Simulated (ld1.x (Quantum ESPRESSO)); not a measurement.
# S: generating and testing a TM potential

Aim: build the potential from the settings below, then test how well it stands in for the atom: other configurations, scattering, ghost states and the plane-wave cutoff that it needs.

Program: ld1.x (Quantum ESPRESSO) 7.5. Reference atom: LDA (PZ), non-relativistic, spherical and spin-unpolarised. All values are calculated.

## (1) The atom and the settings

Typed settings, in words:

- element: sulfur (S, Z = 16)
- type: norm-conserving Troullier–Martins (Kleinman–Bylander form)
- frozen core: [Ne]
- valence charge: 6
- reference configuration: 3s2 3p2.5 (charge +1.5)
- partial waves: 3s (bound): rc 1.05 bohr; 3p (bound): rc 1.25 bohr
- local potential: all-electron potential smoothed inside 0.90 bohr (lloc = -1)
- core correction: not asked for

An earlier all-electron run gives the scale for the radii.

All-electron outer shells of the reference configuration (LDA (PZ), non-relativistic, ld1.x):

```tsv
shell	level (eV)	outermost node (bohr)	outermost maximum (bohr)
2p	-174.99	–	0.33
3s	-33.23	0.60	1.39
3p	-22.33	0.58	1.51
3d	-8.35	–	2.07
```

## (2) Generation

S.in reads:

```
 &input
   title='S', zed=16., rel=0, dft='PZ', iswitch=3,
   config='[Ne] 3s2 3p2.5',
   nld=2, rlderiv=1.35, eminld=-4.0, emaxld=5.0, deld=0.02
 /
 &inputp
   pseudotype=2, tm=.true., lloc=-1, rcloc=0.90,
   nlcc=.false.,
   file_pseudopw='S.UPF', file_wfcaegen='ae.wfc', file_wfcncgen='nc.wfc', file_beta='beta', file_chi='chi'
 /
2
3S  1  0   2.00   0.00  1.05  1.05  0.0
3P  2  1   2.50   0.00  1.25  1.25  0.0
 &test
   configts(1)='3s2 3p2.5'
 /
```

On the command line:

```sh
$ ld1.x < S.in > S.out
```

The output, S.out (without the banner and most projector matrices):

```text
     Program LD1 v.7.5
     --------------------------- All-electron run ----------------------------

     S

     atomic number is 16.00
     dft =PZ   lsd =0 sic =0 latt =0  beta=0.20 tr2=1.0E-14
     Exchange-correlation= PZ
                           (   1   1   0   0   0   0   0)
     mesh =1151 r(mesh) =  99.72449 a.u. xmin = -7.00 dx = 0.01250
     1 Ry =  13.60569312 eV

     n l     nl                  e(Ry)          e(Ha)          e(eV)
     1 0     1S 1( 2.00)      -176.9716       -88.4858     -2407.8208
     2 0     2S 1( 2.00)       -16.7550        -8.3775      -227.9633
     2 1     2P 1( 6.00)       -12.8617        -6.4308      -174.9921
     3 0     3S 1( 2.00)        -2.4422        -1.2211       -33.2283
     3 1     3P 1( 2.50)        -1.6415        -0.8207       -22.3332

     final scf error:  3.9E-15 reached in  28 iterations

     Etot =    -791.825915 Ry,    -395.912958 Ha,  -10773.340407 eV

     Ekin =     790.242170 Ry,     395.121085 Ha,   10751.792462 eV
     Encl =   -1868.251611 Ry,    -934.125806 Ha,  -25418.858097 eV
     Eh   =     333.438337 Ry,     166.719168 Ha,    4536.659685 eV
     Exc  =     -47.254811 Ry,     -23.627405 Ha,    -642.934457 eV

     normalization and overlap integrals

     s(1S/1S) =  1.000000  <r> =   0.0976  <r2> =    0.0128  r(max) =   0.0641
     s(2S/2S) =  1.000000  <r> =   0.4827  <r2> =    0.2773  r(max) =   0.3926
     s(2P/2P) =  1.000000  <r> =   0.4435  <r2> =    0.2459  r(max) =   0.3254
     s(3S/3S) =  1.000000  <r> =   1.6114  <r2> =    2.9926  r(max) =   1.3874
     s(3P/3P) =  1.000000  <r> =   1.8250  <r2> =    3.9016  r(max) =   1.5142

     ------------------------ End of All-electron run ------------------------

     --------------------- Generating NC pseudopotential ---------------------

      Generating local potential from pseudized AE potential:
      Matching radius rcloc =   0.9000

      Local pseudo, rcloc= 0.907 Estimated cut-off energy=    28.51 Ry

      Wfc   3S  rcut= 1.054  Using Troullier-Martins method

      Wfc   3P  rcut= 1.255  Using Troullier-Martins method

     ------------------- End of pseudopotential generation -------------------

     [... the all-electron block is printed once more ...]


     Computing logarithmic derivative in   1.34471
     Computing logarithmic derivative in   1.34471
     Computing the partial wave expansion
     R is outside the sphere for l=    0 j= 0.00
     R is outside the sphere for l=    1 j= 0.00

     ---------------------- Testing the pseudopotential ----------------------

     S

     atomic number is 16.00   valence charge is  6.00
     dft =PZ   lsd =0 sic =0 latt =0  beta=0.20 tr2=1.0E-14
     mesh =1151 r(mesh) =  99.72449 xmin = -7.00 dx = 0.01250

     n l     nl             e AE (Ry)        e PS (Ry)    De AE-PS (Ry)
     1 0     3S   1( 2.00)       -2.44224       -2.44224       -0.00000
     2 1     3P   1( 2.50)       -1.64146       -1.64146       -0.00000

     eps = 2.4E-15  iter =  4

     Etot =    -791.825915 Ry,    -395.912958 Ha,  -10773.340407 eV
     Etotps =   -18.558154 Ry,      -9.279077 Ha,    -252.496555 eV

     Ekin =       6.256419 Ry,       3.128209 Ha,      85.122917 eV
     Encl =     -37.060566 Ry,     -18.530283 Ha,    -504.234683 eV
     Ehrt =      10.517276 Ry,       5.258638 Ha,     143.094825 eV
     Ecxc =      -3.100425 Ry,      -1.550213 Ha,     -42.183431 eV
     Epseu=       4.829142 Ry,       2.414571 Ha,      65.703818 eV

     ---------------------- End of pseudopotential test ----------------------
```

Wall time 1.2 s (1 thread, shared host). (Generation and the later configuration tests together.)

Partial waves on a coarse radial grid (AE all-electron, PS pseudo):

| r (bohr) | 3s AE | 3s PS |
| --- | --- | --- |
| 0.062 | 0.2235 | 0.0549 |
| 0.125 | 0.0200 | 0.1080 |
| 0.188 | -0.2186 | 0.1556 |
| 0.250 | -0.3733 | 0.1954 |
| 0.312 | -0.4329 | 0.2271 |
| 0.375 | -0.4125 | 0.2516 |
| 0.438 | -0.3340 | 0.2704 |
| 0.500 | -0.2213 | 0.2867 |
| 0.562 | -0.0901 | 0.3047 |
| 0.625 | 0.0496 | 0.3293 |
| 0.688 | 0.1869 | 0.3640 |
| 0.750 | 0.3136 | 0.4111 |
| 0.812 | 0.4287 | 0.4719 |
| 0.875 | 0.5316 | 0.5448 |
| 0.938 | 0.6197 | 0.6218 |
| 1.000 | 0.6920 | 0.6920 |
| 1.062 | 0.7503 | 0.7503 |
| 1.125 | 0.7964 | 0.7964 |
| 1.188 | 0.8302 | 0.8302 |
| 1.250 | 0.8527 | 0.8527 |
| 1.312 | 0.8655 | 0.8655 |
| 1.375 | 0.8701 | 0.8701 |
| 1.438 | 0.8672 | 0.8672 |
| 1.500 | 0.8581 | 0.8581 |
| 1.562 | 0.8438 | 0.8438 |
| 1.625 | 0.8250 | 0.8250 |

## (3) Testing the new file in other configurations

S.test.in reads:

```
 &input
   title='S', zed=16., rel=0, dft='PZ', iswitch=2,
   config='[Ne] 3s2 3p2.5'
 /
 &test
   file_pseudo='S.UPF', nconf=10,
   configts(1)='3s2 3p2.5',
   configts(2)='3s2 3p4',
   configts(3)='3s2 3p3',
   configts(4)='3s2 3p2',
   configts(5)='3s1 3p5',
   configts(6)='3s2 3p1',
   configts(7)='3s1 3p4',
   configts(8)='3s2 3p0',
   configts(9)='3s2 3p2.5', lsdts(9)=1,
   configts(10)='3s2 3p4', lsdts(10)=1
 /
```

On the command line:

```sh
$ ld1.x < S.test.in > S.test.out
```

S.test.out, the pseudopotential blocks:

```text
     ---------------------- Testing the pseudopotential ----------------------

     S

     atomic number is 16.00   valence charge is  6.00
     dft =PZ   lsd =0 sic =0 latt =0  beta=0.20 tr2=1.0E-14
     mesh =1151 r(mesh) =  99.72449 xmin = -7.00 dx = 0.01250

     n l     nl             e AE (Ry)        e PS (Ry)    De AE-PS (Ry)
     1 0     3S   1( 2.00)       -2.44224       -2.44224       -0.00000
     2 1     3P   1( 2.50)       -1.64146       -1.64146       -0.00000

     eps = 3.2E-16  iter =  4

     Etot =    -791.825915 Ry,    -395.912958 Ha,  -10773.340407 eV
     Etotps =   -18.558154 Ry,      -9.279077 Ha,    -252.496555 eV

     Ekin =       6.256419 Ry,       3.128209 Ha,      85.122916 eV
     Encl =     -37.060565 Ry,     -18.530283 Ha,    -504.234675 eV
     Ehrt =      10.517276 Ry,       5.258638 Ha,     143.094824 eV
     Ecxc =      -3.100425 Ry,      -1.550212 Ha,     -42.183431 eV
     Epseu=       4.829141 Ry,       2.414571 Ha,      65.703811 eV

     ---------------------- End of pseudopotential test ----------------------

     ---------------------- Testing the pseudopotential ----------------------

     S

     [...]
     n l     nl             e AE (Ry)        e PS (Ry)    De AE-PS (Ry)
     1 0     3S   1( 2.00)       -1.26190       -1.26607        0.00416
     2 1     3P   1( 4.00)       -0.52363       -0.52615        0.00251

     eps = 9.4E-15  iter = 15

     Etot =    -793.418610 Ry,    -396.709305 Ha,  -10795.010119 eV
     Etotps =   -20.154183 Ry,     -10.077092 Ha,    -274.211630 eV
     dEtot_ae =      -1.592694 Ry
     dEtot_ps =      -1.596029 Ry,   Delta E=       0.003334 Ry

     [...]
     ---------------------- End of pseudopotential test ----------------------

     ---------------------- Testing the pseudopotential ----------------------

     S

     [...]
     n l     nl             e AE (Ry)        e PS (Ry)    De AE-PS (Ry)
     1 0     3S   1( 2.00)       -2.02178       -2.02452        0.00274
     2 1     3P   1( 3.00)       -1.24183       -1.24406        0.00223

     eps = 7.6E-15  iter = 12

     Etot =    -792.545720 Ry,    -396.272860 Ha,  -10783.133859 eV
     Etotps =   -19.278609 Ry,      -9.639305 Ha,    -262.298839 eV
     dEtot_ae =      -0.719805 Ry
     dEtot_ps =      -0.720455 Ry,   Delta E=       0.000649 Ry

     [...]
     ---------------------- End of pseudopotential test ----------------------

     ---------------------- Testing the pseudopotential ----------------------

     S

     [...]
     n l     nl             e AE (Ry)        e PS (Ry)    De AE-PS (Ry)
     1 0     3S   1( 2.00)       -2.88541       -2.88026       -0.00515  !
     2 1     3P   1( 2.00)       -2.06422       -2.05913       -0.00510  !

     eps = 3.3E-15  iter = 10

     Etot =    -790.900413 Ry,    -395.450206 Ha,  -10760.748309 eV
     Etotps =   -17.633768 Ry,      -8.816884 Ha,    -239.919638 eV
     dEtot_ae =       0.925502 Ry
     dEtot_ps =       0.924386 Ry,   Delta E=       0.001116 Ry

     [...]
     ---------------------- End of pseudopotential test ----------------------

     ---------------------- Testing the pseudopotential ----------------------

     S

     [...]
     n l     nl             e AE (Ry)        e PS (Ry)    De AE-PS (Ry)
     1 0     3S   1( 1.00)       -1.31052       -1.31238        0.00186
     2 1     3P   1( 5.00)       -0.56284       -0.56448        0.00164

     eps = 1.5E-15  iter = 17

     Etot =    -792.675560 Ry,    -396.337780 Ha,  -10784.900413 eV
     Etotps =   -19.410193 Ry,      -9.705096 Ha,    -264.089123 eV
     dEtot_ae =      -0.849645 Ry
     dEtot_ps =      -0.852038 Ry,   Delta E=       0.002393 Ry

     [...]
     ---------------------- End of pseudopotential test ----------------------

     ---------------------- Testing the pseudopotential ----------------------

     S

     [...]
     n l     nl             e AE (Ry)        e PS (Ry)    De AE-PS (Ry)
     1 0     3S   1( 2.00)       -3.83099       -3.80098       -0.03001  !
     2 1     3P   1( 1.00)       -2.97086       -2.93782       -0.03304  !

     eps = 2.7E-15  iter = 12

     Etot =    -788.389243 Ry,    -394.194621 Ha,  -10726.582096 eV
     Etotps =   -15.139074 Ry,      -7.569537 Ha,    -205.977590 eV
     dEtot_ae =       3.436672 Ry
     dEtot_ps =       3.419081 Ry,   Delta E=       0.017592 Ry

     [...]
     ---------------------- End of pseudopotential test ----------------------

     ---------------------- Testing the pseudopotential ----------------------

     S

     [...]
     n l     nl             e AE (Ry)        e PS (Ry)    De AE-PS (Ry)
     1 0     3S   1( 1.00)       -2.06920       -2.06963        0.00043
     2 1     3P   1( 4.00)       -1.28251       -1.28370        0.00119

     eps = 2.1E-15  iter = 12

     Etot =    -791.762367 Ry,    -395.881183 Ha,  -10772.475787 eV
     Etotps =   -18.495364 Ry,      -9.247682 Ha,    -251.642250 eV
     dEtot_ae =       0.063548 Ry
     dEtot_ps =       0.062790 Ry,   Delta E=       0.000758 Ry

     [...]
     ---------------------- End of pseudopotential test ----------------------

     ---------------------- Testing the pseudopotential ----------------------

     S

     [...]
     n l     nl             e AE (Ry)        e PS (Ry)    De AE-PS (Ry)
     1 0     3S   1( 2.00)       -4.84180       -4.75113       -0.09067  !
     2 1     3P   1( 0.00)       -3.94583       -3.84423       -0.10160  !

     eps = 1.3E-15  iter = 15

     Etot =    -784.935859 Ry,    -392.467929 Ha,  -10679.596413 eV
     Etotps =   -11.748763 Ry,      -5.874382 Ha,    -159.850066 eV
     dEtot_ae =       6.890056 Ry
     dEtot_ps =       6.809391 Ry,   Delta E=       0.080665 Ry

     [...]
     ---------------------- End of pseudopotential test ----------------------

     ---------------------- Testing the pseudopotential ----------------------

     S

     [...]
     n l     nl             e AE (Ry)        e PS (Ry)    De AE-PS (Ry)
     1 0     3S   1( 1.00)       -2.51451       -2.52133        0.00683  !
     2 1     3P   1( 2.50)       -1.70900       -1.71443        0.00543  !
     1 0     3S   2( 1.00)       -2.32066       -2.30232       -0.01835  !
     2 1     3P   2( 0.00)       -1.52800       -1.51324       -0.01476  !

     eps = 1.0E-14  iter = 22

     Etot =    -791.935881 Ry,    -395.967941 Ha,  -10774.836575 eV
     Etotps =   -18.680319 Ry,      -9.340159 Ha,    -254.158683 eV
     dEtot_ae =      -0.109966 Ry
     dEtot_ps =      -0.122164 Ry,   Delta E=       0.012198 Ry

     [...]
     ---------------------- End of pseudopotential test ----------------------

     ---------------------- Testing the pseudopotential ----------------------

     S

     [...]
     n l     nl             e AE (Ry)        e PS (Ry)    De AE-PS (Ry)
     1 0     3S   1( 1.00)       -1.30912       -1.31858        0.00946  !
     2 1     3P   1( 3.00)       -0.56574       -0.57167        0.00594  !
     1 0     3S   2( 1.00)       -1.19083       -1.18575       -0.00508  !
     2 1     3P   2( 1.00)       -0.46123       -0.45762       -0.00361

     eps = 6.4E-15  iter = 29

     Etot =    -793.470504 Ry,    -396.735252 Ha,  -10795.716176 eV
     Etotps =   -20.210847 Ry,     -10.105424 Ha,    -274.982587 eV
     dEtot_ae =      -1.644589 Ry
     dEtot_ps =      -1.652693 Ry,   Delta E=       0.008104 Ry

     [...]
     ---------------------- End of pseudopotential test ----------------------
```

Excitation and ionisation energies from 3s2 3p2.5, with the error of the potential. Spin-polarised rows fill open shells by Hund's rule and count from the unpolarised reference.

```csv
valence configuration,charge,ΔE all-electron (eV),error AE − PS (meV)
3s2 3p4,0,-21.670,+45
3s2 3p3,+1,-9.793,+8.8
3s2 3p2,+2,12.592,+15
3s1 3p5,0,-11.560,+33
3s2 3p1,+3,46.758,+239
3s1 3p4,+1,0.865,+10
3s2 3p0,+4,93.744,+1098
3s2 3p2.5 (spin-polarised),+1.5,-1.496,+166
3s2 3p4 (spin-polarised),0,-22.376,+110
```

## (4) Does it scatter like the atom?

Taken from the files of the generation run. The phase is arctan(r·u′/u) with u = r·R, unwrapped, with energies in Ry. A pole is an energy at which the radial function vanishes at the test radius. The pseudo phase is shifted by a multiple of π to meet the all-electron one at the reference energy. Levels narrower than the energy grid can be missing from the poles. The last column is the largest difference on the grid between −1 and +1 Ry.

| channel | radius (bohr) | reference (Ry) | poles AE | poles PS | window around the reference with phases within 0.05 rad (Ry) | largest difference near zero (rad) |
| --- | --- | --- | --- | --- | --- | --- |
| s | 1.34 | -2.44 | none | -1.59 | below -2.0 | 3.041 |
| p | 1.34 | -1.64 | none | 4.44 | below 0.6 | 0.052 |

Phases (rad) along the scan:

| E (Ry) | s AE | s PS | p AE | p PS |
| --- | --- | --- | --- | --- |
| -4.00 | 0.777 | 0.751 | 1.011 | 1.001 |
| -3.52 | 0.638 | 0.617 | 0.946 | 0.937 |
| -3.04 | 0.450 | 0.438 | 0.861 | 0.854 |
| -2.56 | 0.202 | 0.201 | 0.747 | 0.743 |
| -2.08 | -0.096 | -0.115 | 0.592 | 0.591 |
| -1.60 | -0.402 | -1.457 | 0.381 | 0.381 |
| -1.12 | -0.665 | -3.571 | 0.106 | 0.102 |
| -0.64 | -0.869 | -3.842 | -0.211 | -0.226 |
| -0.16 | -1.019 | -4.024 | -0.516 | -0.546 |
| 0.32 | -1.131 | -4.157 | -0.764 | -0.807 |
| 0.80 | -1.216 | -4.257 | -0.949 | -1.001 |
| 1.28 | -1.282 | -4.335 | -1.085 | -1.143 |
| 1.76 | -1.335 | -4.396 | -1.185 | -1.250 |
| 2.24 | -1.377 | -4.445 | -1.262 | -1.332 |
| 2.72 | -1.413 | -4.486 | -1.321 | -1.398 |
| 3.20 | -1.443 | -4.520 | -1.370 | -1.454 |
| 3.68 | -1.469 | -4.549 | -1.409 | -1.502 |
| 4.16 | -1.492 | -4.575 | -1.442 | -1.546 |
| 4.64 | -1.512 | -4.597 | -1.471 | -1.588 |

## (5) Plane-wave convergence, by spherical Bessel functions

A separate test, outside the generator: the pseudo-atom's Hamiltonian at the reference potential is diagonalised in spherical Bessel functions j_l(qr) that vanish at 20 bohr, with q² up to the cutoff.

All-electron valence levels (Ry): 3s -2.4422, 3p -1.6415. The lowest levels of each channel (Ry) by cutoff; the last column sums, over occupied levels, occupation times the distance from the level at 400 Ry. A positive value at high cutoff is not a bound level.

| cutoff (Ry) | s #1 | p #1 | d #1 | f #1 | Σ f·Δε (mRy) |
| --- | --- | --- | --- | --- | --- |
| 8 | -2.2499 | -1.6082 | -0.5075 | -0.1491 | 467.7 |
| 18 | -2.3970 | -1.6363 | -0.5598 | -0.1492 | 103.3 |
| 30 | -2.4194 | -1.6368 | -0.5765 | -0.1492 | 57.3 |
| 50 | -2.4260 | -1.6387 | -0.5853 | -0.1492 | 39.3 |
| 70 | -2.4367 | -1.6409 | -0.5867 | -0.1492 | 12.4 |
| 100 | -2.4381 | -1.6412 | -0.5870 | -0.1492 | 8.9 |
| 110 | -2.4391 | -1.6413 | -0.5871 | -0.1492 | 6.6 |
| 160 | -2.4415 | -1.6414 | -0.5871 | -0.1492 | 1.5 |
| 200 | -2.4418 | -1.6415 | -0.5871 | -0.1492 | 0.8 |
| 260 | -2.4420 | -1.6415 | -0.5871 | -0.1492 | 0.4 |
| 400 | -2.4422 | -1.6415 | -0.5871 | -0.1492 | 0.0 |

The sum stays within 10 mRy from 100 Ry and within 1 mRy from 200 Ry. The sum leaves out empty levels, which can need more. Ghost test: no level below the all-electron spectrum of its channel (s, p, d, f tested).

## (6) What came out

| quantity | value |
| --- | --- |
| cutoffs for 10 and 1 mRy, occupied levels | 100 Ry and 200 Ry |
| bound ghosts | none below the valence levels; a pole at negative energy in s is suspect |
| largest test error (AE − PS), unpolarised tests | +1098 meV, for 3s2 3p0 |
| largest phase difference near zero energy, channels read | 3.041 rad |

**Reading.** The worst unpolarised test, 3s2 3p0, is off by 1098 meV on 93.7 eV; by total energies transferability rates as poor. That test lies far up in energy; among those under 40 eV, nearer to bonding, the largest error is 45 meV. The potential is hard: the looser tolerance needs 100 Ry. The slowest occupied level is 3s: taken alone it needs 140 Ry to come within 1 mRy, against 70 Ry for 3p. The ghost test, which looks below the valence levels, finds nothing, but the pseudo curve has an extra pole at negative energy (s at -1.59 Ry): a spurious bound state among the atom's levels is likely, and the file can't be cleared. Near zero energy the largest phase difference among the channels read is 3.04 rad, in the s channel. A step near π is an extra or missing state, not a misfit of shape. The pseudo curves have a pole with no partner nearby in the atom's: s at -1.59 Ry.
